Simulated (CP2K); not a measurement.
# AM1 run of CH4AlBrCl− (SMILES Cl[CH2][AlH2-][Br])

What is the energy difference between two shapes of CH4AlBrCl− at AM1? 

The results are computed with CP2K 2026.2.

3 further runs of the same task are left out: 3 set aside as unsound or not needed.

### 1 The system as given

The species is CH4AlBrCl− (8 atoms), meant as a singlet with charge -1. As SMILES, `Cl[CH2][AlH2-][Br]`. The shape comes from GFN2-xTB, which is rough for such elements, and wasn't checked as a minimum. This is one conformer, not always the lowest.

Bond lengths: Cl1–C2 1.809 Å, C2–Al3 2.057 Å, Al3–Br4 2.313 Å, C2–H5 1.097 Å, C2–H6 1.098 Å, Al3–H7 1.585 Å, Al3–H8 1.585 Å. Some angles: Cl1–C2–Al3 83.5°, C2–Al3–Br4 109.2°, Cl1–C2–H5 104.9°, Cl1–C2–H6 104.8°, Al3–C2–H5 124.4°, Al3–C2–H6 124.6°, C2–Al3–H7 109.6°, C2–Al3–H8 109.7°, Br4–Al3–H7 106.3°, Br4–Al3–H8 106.1°.

### 2 Energy and gradient at AM1

Contents of molecule.pdb:

```
HETATM    1 Cl   MOL A   1       0.606   0.347   1.838  1.00  0.00          CL
HETATM    2 C    MOL A   1      -0.042   1.082   0.317  1.00  0.00           C
HETATM    3 Al   MOL A   1      -0.004  -0.859  -0.362  1.00  0.00          AL
HETATM    4 Br   MOL A   1      -0.785  -0.920  -2.538  1.00  0.00          BR
HETATM    5 H    MOL A   1      -0.951   1.613   0.625  1.00  0.00           H
HETATM    6 H    MOL A   1       0.690   1.853   0.044  1.00  0.00           H
HETATM    7 H    MOL A   1       1.494  -1.375  -0.413  1.00  0.00           H
HETATM    8 H    MOL A   1      -1.008  -1.742   0.490  1.00  0.00           H
END
```

Contents of gas.inp:

```
&force_eval
  method QS
  &dft
    charge -1
    &qs
      method AM1
      eps_default 1.0E-10
      &se
        &coulomb
          cutoff [angstrom] 50
          rc_range [angstrom] 0
        &end
        &exchange
          cutoff [angstrom] 50
          rc_range [angstrom] 0
        &end
      &end
    &end
    &poisson
      periodic NONE
      poisson_solver ANALYTIC
    &end
    &scf
      scf_guess ATOMIC
      eps_scf 1.0E-06
      max_scf 80
      added_mos 8
      &diagonalization
        algorithm STANDARD
      &end
      &mixing
        method DIRECT_P_MIXING
        alpha 0.4
      &end
    &end
    &print
      &moments
        periodic F
        reference COM
        max_moment 1
      &end
      &mo ON
        energies T
        occupation_numbers T
        ndigits 6
        &each
          qs_scf 0
        &end
        add_last NUMERIC
      &end
      &hirshfeld OFF
      &end
    &end
  &end
  &subsys
    &cell
      abc 14.5 15.6 16.4
      periodic NONE
    &end
    &topology
      coord_file_name molecule.pdb
      coord_file_format PDB
      conn_file_format OFF
      &center_coordinates
      &end
    &end
  &end
  &print
    &forces ON
    &end
  &end
&end

&global
  project gas
  run_type ENERGY_FORCE
  print_level MEDIUM
&end
```

Launch:

```
OMP_NUM_THREADS=1 cp2k.psmp -i gas.inp -o gas.out
```

Output:

```text
CP2K| version string:                                       CP2K version 2026.2
[...]
 GLOBAL| Method name                                                        CP2K
[...]
 GLOBAL| Run type                                                   ENERGY_FORCE
[...]
 *** WARNING in qs_environment.F:2210 :: More added MOs requested than     ***
 *** available. The full set of unoccupied MOs will be used. Use           ***
 *** 'ADDED_MOS -1' to always use all available MOs and to get rid of this ***
[...]
                             - Atoms:                                          8
[...]
                             - Spherical basis functions:                     20
[...]
 Number of electrons:                                                         26
[...]
     1 P_Mix/Diag. 0.40E+00    0.0     0.71396619       -31.7576874925 -3.18E+01
[...]
    19 DIIS/Diag.  0.10E-06    0.0     0.00000018       -35.4177032513 -9.02E-13
  *** SCF run converged in    19 steps ***
  Core-core repulsion energy [eV]:                           1203.90795349521477
  Core Hamiltonian energy [eV]:                             -1580.91673957605644
  Two-electron integral energy [eV]:                        -1173.51186481629929
  Electronic energy [eV]:                                   -2167.67267198420586
  Total energy [eV]:                                         -963.76471848899121
  Atomic reference energy [eV]:                               959.64656741729971
  Heat of formation [kcal/mol]:                               -94.96682729193220
[...]
 SE_DIPOLE| Moment [Debye]          0.67601422      -1.91051162       1.08416941
 SE_DIPOLE| Derivative [a.u.]       0.00000000       0.00000000       0.00000000
 ENERGY| Total FORCE_EVAL ( QS ) energy [hartree]            -35.417703251309824
 FORCES| Atomic forces [hartree/bohr]
 FORCES|   Atom     x               y               z               |f|
 FORCES|      1  2.67338611E-03  1.21126475E-02  1.24943995E-02   1.76060569E-02
 FORCES|      2  9.10643883E-03 -3.07632788E-02  1.22189202E-02   3.43308689E-02
 FORCES|      3  5.66233618E-03 -4.53309714E-04  1.51410880E-02   1.61715827E-02
 FORCES|      4 -3.59119105E-03  1.27532139E-04 -1.00038363E-02   1.06296594E-02
 FORCES|      5 -1.02717210E-02 -5.82605702E-03 -4.62500395E-03   1.26823442E-02
 FORCES|      6  5.89982213E-03 -3.80327082E-03 -1.05342208E-02   1.26586957E-02
 FORCES|      7 -3.01234180E-02  1.05621028E-02  1.78740266E-03   3.19714425E-02
 FORCES|      8  2.06443468E-02  1.80436340E-02 -1.64787493E-02   3.19892320E-02
 FORCES| Sum    -8.32667268E-17 -5.55111512E-17  9.15933995E-16
 FORCES| Total atomic force                                       9.21384784E-16
[...]
```

Wall time 0.84 s (1 thread of Intel Xeon 6975P-C (Granite Rapids), shared host); peak memory 0.19 GiB.

### 3 The distorted shape at the same level

Contents of molecule.pdb:

```
HETATM    1 Cl   MOL A   1       0.614   0.364   1.802  1.00  0.00          CL
HETATM    2 C    MOL A   1      -0.058   1.100   0.284  1.00  0.00           C
HETATM    3 Al   MOL A   1      -0.021  -0.847  -0.393  1.00  0.00          AL
HETATM    4 Br   MOL A   1      -0.765  -0.925  -2.557  1.00  0.00          BR
HETATM    5 H    MOL A   1      -0.954   1.602   0.625  1.00  0.00           H
HETATM    6 H    MOL A   1       0.646   1.846   0.036  1.00  0.00           H
HETATM    7 H    MOL A   1       1.462  -1.353  -0.395  1.00  0.00           H
HETATM    8 H    MOL A   1      -1.023  -1.731   0.488  1.00  0.00           H
END
```

Contents of job.inp:

```
&GLOBAL
  PROJECT_NAME job
  RUN_TYPE ENERGY_FORCE
  PRINT_LEVEL MEDIUM
&END GLOBAL

&FORCE_EVAL
  METHOD QUICKSTEP
  &DFT
    CHARGE -1
    &QS
      METHOD AM1
      EPS_DEFAULT 1.0E-10
      &SE
        &COULOMB
          CUTOFF [angstrom] 50
          RC_RANGE [angstrom] 0
        &END COULOMB
        &EXCHANGE
          CUTOFF [angstrom] 50
          RC_RANGE [angstrom] 0
        &END EXCHANGE
      &END SE
    &END QS
    &POISSON
      PERIODIC NONE
      POISSON_SOLVER ANALYTIC
    &END POISSON
    &SCF
      SCF_GUESS ATOMIC
      EPS_SCF 1.0E-06
      MAX_SCF 80
      ADDED_MOS 8
      &DIAGONALIZATION
        ALGORITHM STANDARD
      &END DIAGONALIZATION
      &MIXING
        METHOD DIRECT_P_MIXING
        ALPHA 0.4
      &END MIXING
    &END SCF
    &PRINT
      &MOMENTS
        PERIODIC F
        REFERENCE COM
        MAX_MOMENT 1
      &END MOMENTS
      &MO ON
        ENERGIES T
        OCCUPATION_NUMBERS T
        NDIGITS 6
        &EACH
          QS_SCF 0
        &END EACH
        ADD_LAST NUMERIC
      &END MO
      &HIRSHFELD OFF
      &END HIRSHFELD
    &END PRINT
  &END DFT
  &SUBSYS
    &CELL
      ABC 14.5 15.6 16.4
      PERIODIC NONE
    &END CELL
    &TOPOLOGY
      COORD_FILE_NAME molecule.pdb
      COORD_FILE_FORMAT PDB
      CONN_FILE_FORMAT OFF
      &CENTER_COORDINATES
      &END CENTER_COORDINATES
    &END TOPOLOGY
  &END SUBSYS
  &PRINT
    &FORCES ON
    &END FORCES
  &END PRINT
&END FORCE_EVAL
```

Launch:

```
OMP_NUM_THREADS=1 cp2k.psmp -i job.inp -o job.out
```

Output:

```text
CP2K| version string:                                       CP2K version 2026.2
[...]
 GLOBAL| Method name                                                        CP2K
[...]
 GLOBAL| Run type                                                   ENERGY_FORCE
[...]
 *** WARNING in qs_environment.F:2210 :: More added MOs requested than     ***
 *** available. The full set of unoccupied MOs will be used. Use           ***
 *** 'ADDED_MOS -1' to always use all available MOs and to get rid of this ***
[...]
                             - Atoms:                                          8
[...]
                             - Spherical basis functions:                     20
[...]
 Number of electrons:                                                         26
[...]
     1 P_Mix/Diag. 0.40E+00    0.0     0.71639128       -31.7293839904 -3.17E+01
[...]
    19 DIIS/Diag.  0.10E-06    0.0     0.00000017       -35.4146002420 -8.60E-13
  *** SCF run converged in    19 steps ***
  Core-core repulsion energy [eV]:                           1208.16956562259747
  Core Hamiltonian energy [eV]:                             -1581.16006158745381
  Two-electron integral energy [eV]:                        -1181.37957069169261
  Electronic energy [eV]:                                   -2171.84984693330034
  Total energy [eV]:                                         -963.68028131070275
  Atomic reference energy [eV]:                               959.64656741729971
  Heat of formation [kcal/mol]:                               -93.01965954894513
[...]
 SE_DIPOLE| Moment [Debye]          0.68095212      -1.88282032       1.23973390
 SE_DIPOLE| Derivative [a.u.]       0.00000000       0.00000000       0.00000000
 ENERGY| Total FORCE_EVAL ( QS ) energy [hartree]            -35.414600241968820
 FORCES| Atomic forces [hartree/bohr]
 FORCES|   Atom     x               y               z               |f|
 FORCES|      1  2.95115596E-03  1.07701449E-02  1.28156169E-02   1.69983934E-02
 FORCES|      2 -1.39642721E-03 -5.52787732E-02  2.05021952E-02   5.89748488E-02
 FORCES|      3  3.19015511E-03 -1.10529720E-03  2.48453073E-02   2.50736528E-02
 FORCES|      4 -5.64421195E-03 -2.87714192E-04 -1.56321504E-02   1.66223956E-02
 FORCES|      5 -2.05779223E-02 -6.40915104E-04 -2.92396341E-03   2.07944998E-02
 FORCES|      6  2.60537170E-02  1.79211244E-02 -2.04909475E-02   3.76807882E-02
 FORCES|      7 -2.62559028E-02  8.93857995E-03 -3.91287322E-05   2.77357563E-02
 FORCES|      8  2.16794362E-02  1.96828504E-02 -1.90769294E-02   3.49477008E-02
 FORCES| Sum    -1.24900090E-16 -5.82867088E-16  5.96744876E-16
 FORCES| Total atomic force                                       8.43468151E-16
[...]
```

Wall time 0.85 s (1 thread of Intel Xeon 6975P-C (Granite Rapids), shared host); peak memory 0.19 GiB.

### 4 Results

At AM1:

```
                                                  quantity           value
                                 first shape: total energy    -35.41770 Eh
                                  first shape: HOMO energy        -4.96 eV
                                  first shape: LUMO energy         5.31 eV
                                first shape: HOMO–LUMO gap        10.27 eV
    first shape: heat of formation at this unrelaxed shape  -95.0 kcal/mol
                     first shape: largest force on an atom      1.765 eV/Å
                             distorted shape: total energy    -35.41460 Eh
                              distorted shape: HOMO energy        -4.96 eV
                              distorted shape: LUMO energy         5.32 eV
                            distorted shape: HOMO–LUMO gap        10.28 eV
distorted shape: heat of formation at this unrelaxed shape  -93.0 kcal/mol
                 distorted shape: largest force on an atom      3.033 eV/Å
                    energy change with the atoms displaced        0.084 eV
```

With the atoms displaced the energy rises by 0.08 eV (1.9 kcal/mol). The first shape isn't relaxed at this level, so the change isn't measured from a minimum. The largest force (first shape) is 1.77 eV/Å: the shape isn't a stationary point for this species at this level.
